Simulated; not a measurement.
# Li on GdIn (110)

Aim: for GdIn, cut and relax a (110) slab, then compare the adsorption sites of Li.

Computed with an electronic-structure code (DFT PBE+U, scalar-relativistic, plane waves, PAW, unless a step's input says otherwise).

1 further run of the same task is left out (set aside as unsound or not needed).

## 1. Starting point

It takes space group Pm-3m (No. 221, cubic). Conventional cell: a = 3.811 Å, b = 3.811 Å, c = 3.811 Å, α = 90.00°, β = 90.00°, γ = 90.00°. Around Gd (site symmetry m-3m) lie 8 In at 3.30 Å. In (site symmetry m-3m) is surrounded by 8 Gd at 3.30 Å.

Structure file:

```
Gd In
1.0
     3.81144    0.00000    0.00000
     0.00000    3.81144    0.00000
     0.00000    0.00000    3.81144
Gd In
1 1
Direct
  0.00000 0.00000 0.00000
  0.50000 0.50000 0.50000
```

This cell was relaxed beforehand with the same method: volume 27.68 Å³/atom, gap on the mesh none (metal), site moments up to 7.2 μB.

## 2. A coarse run to find the state of the open shells

input.yaml reads:

```yaml
crystal:
  lattice:
    - [3.8114448407, 0.0, 0.0]
    - [0.0, 5.3901969859, 0.0]
    - [0.0, 2.695098493, 2.695098493]
  atoms:
    - { symbol: Gd, position: [0.0, 0.0, 0.0], spin: 7.94 }
    - { symbol: In, position: [0.5, 0.5, 0.0] }
basis:
  ecutwfc: 420
kpoints:
  mp_grid: { grid: [4, 3, 6] }
hamiltonian:
  xc: pbe
  hubbard: { sites: [{ species: Gd, l: f, u_eff: 6.0 }] }
scf:
  occupations: { method: gaussian, width: 0.1 }
output:
  forces: true
  stress: true
  eigenvalues: true
  hubbard: { sites: [{ species: Gd, l: f }] }
  populations: true
magnetization:
  spin_polarized: true
```

On the command line:

```
dft run input.yaml --threads 4 --pin off --max-ram 10240MiB --backend cpu --events-out ev --progress --plain --runs-dir out
```

The program printed, shortened:

```text
[...]
SCF converged after 10 iterations
Magnetization: 7.3154 μB (19.1577 up, 11.8423 down)
Absolute magnetization: 7.4515 μB (∫|ρ↑−ρ↓|, with the PAW one-centre terms)
Spin contamination: 0.0206 ħ² per cell (⟨S²⟩ above its minimum at these occupations)
Per-site moments (μB) at R_I (Å): [(7.216462638396372, 1.3615833235815245), (-0.05263902352528359, 1.3615833235815245)]
Free energy (F): -14930.885639 eV
[...]
E sigma→0 (E₀):  -14930.883196 eV
Entropy (-TS):   -0.004886 eV (-2.443 meV/atom)
Fermi energy:    12.424514 eV
[...]
--- Forces (eV/Å), atoms counted from 1 ---
  atom   1  Gd     0.00000000     0.00000000     0.00000000
[...]
[... band rows left out ...]
[...]
Occupation matrices written to <dir>
--- Löwdin populations: 2 sites ---
  site symbol       q [e]    m [muB]
     0     Gd     17.6363     7.4181
     1     In     13.3347    -0.1038
  spilling = 0.000938 (of n_electrons = 31.000000)
--- Occupation matrices: 1 shell (run DFT+U table (all-electron-ortho-atomic); ε = 7.96e-4) ---
  Gd0 f_4F: site group Oh (m-3m)
  Gd0 f_4F up     Tr n = 6.9966  λ = 0.999 0.999 0.999 0.999 1.000 1.000 1.000  [7× z3 0.14 (T1u 0.43) T1u(0.43)]
  Gd0 f_4F dn     Tr n = 0.0131  λ = 0.001 0.001 0.001 0.001 0.003 0.003 0.004  [4× xz2 0.25 (T1u 0.75) T1u(0.75) | 3× xyz 0.33 (T2u 1.00) T2u(1.00)]
  Tr n, λ and their labels are of the run-group-symmetrised matrices; stabiliser: 16 of 96 elements of G0×{1,Θ} (closed), max defect 3.2e-15 at τ = 1.7e-4
```

Run time: 3 s. Hardware: 4 threads of AMD EPYC 7R13 (Zen 3), shared host; peak memory 0.47 GiB.

Its energy isn't used. 

## 3. Bulk reference on the slab's mesh

Changes to input.yaml since step 2:

```diff
@@ -11,3 +11,3 @@
 kpoints:
-  mp_grid: { grid: [4, 3, 6] }
+  mp_grid: { grid: [7, 5, 10] }
 hamiltonian:
@@ -17,2 +17,3 @@
   occupations: { method: gaussian, width: 0.1 }
+  lower_state_search: "off"
 output:
@@ -25 +26,7 @@
   spin_polarized: true
+checkpoint:
+  read: start.run
+  write: ck
+  compress: false
+  write_wavefunctions: false
+  write_every: 100000
```

On the command line:

```
dft run input.yaml --threads 4 --pin off --max-ram 10240MiB --backend cpu --events-out ev --progress --plain --runs-dir out
```

The program printed, shortened:

```text
Warning: crystal.symmetry: narrowed to the stabiliser of the k-point mesh — unitary ops 48 → 16; excluded 32 operations that carry a point of the 7×5×10 mesh (shift [0, 0, 0]) off the mesh (the run samples exactly the mesh kpoints.mp_grid names, as under crystal.symmetry.detect: false, [...]
Warning: RAYON_NUM_THREADS=4 ignored (pool sized by the plan → 4); use --threads N
[...]
--- Löwdin populations: 2 sites ---
  site symbol       q [e]    m [muB]
     0     Gd     17.6196     7.4458
     1     In     13.3513    -0.0690
  spilling = 0.000937 (of n_electrons = 31.000000)
--- Occupation matrices: 1 shell (run DFT+U table (all-electron-ortho-atomic); ε = 8.91e-4) ---
  Gd0 f_4F: site group Oh (m-3m)
  Gd0 f_4F up     Tr n = 6.9967  λ = 0.999 0.999 0.999 0.999 1.000 1.000 1.000  [7× z3 0.14 (T1u 0.43) T1u(0.43)]
  Gd0 f_4F dn     Tr n = 0.0133  λ = 0.001 0.001 0.001 0.002 0.003 0.003 0.003  [3× z(x2-y2) 0.31 (T1u 1.00) T1u(1.00) | 4× xyz 0.25 (T2u 0.75) T2u(0.75)]
  Tr n, λ and their labels are of the run-group-symmetrised matrices; stabiliser: 48 of 96 elements of G0×{1,Θ} (closed), max defect 4.0e-5 at τ = 1.9e-4
```

Wall time 3.4 s (4 threads of AMD EPYC 7R13 (Zen 3), shared host); peak memory 0.54 GiB.

start.run is the saved state of the run that this one goes on from.

Bulk reference and slab share their plane, in-plane mesh and smearing. Its energy with the smearing taken to zero: -7465.4444 eV/atom.

## 4. Cutting the slab

Planes are indexed in the bulk's conventional cell (Pm-3m (No. 221)), a = 3.811 Å, b = 3.811 Å, c = 3.811 Å, α = 90.00°, β = 90.00°, γ = 90.00°.

A (110) slab, 5.4 Å thick as cut, with 17 Å of vacuum; its outer planes are GdIn (top) and GdIn (bottom).

The slab as cut. Layers, bottom to top:

```
plane  atoms per cell  height over the lowest (Å)
    1            GdIn                        0.00
    2            GdIn                        2.70
    3            GdIn                        5.39
```

(Part 1 of 4 ends here.)
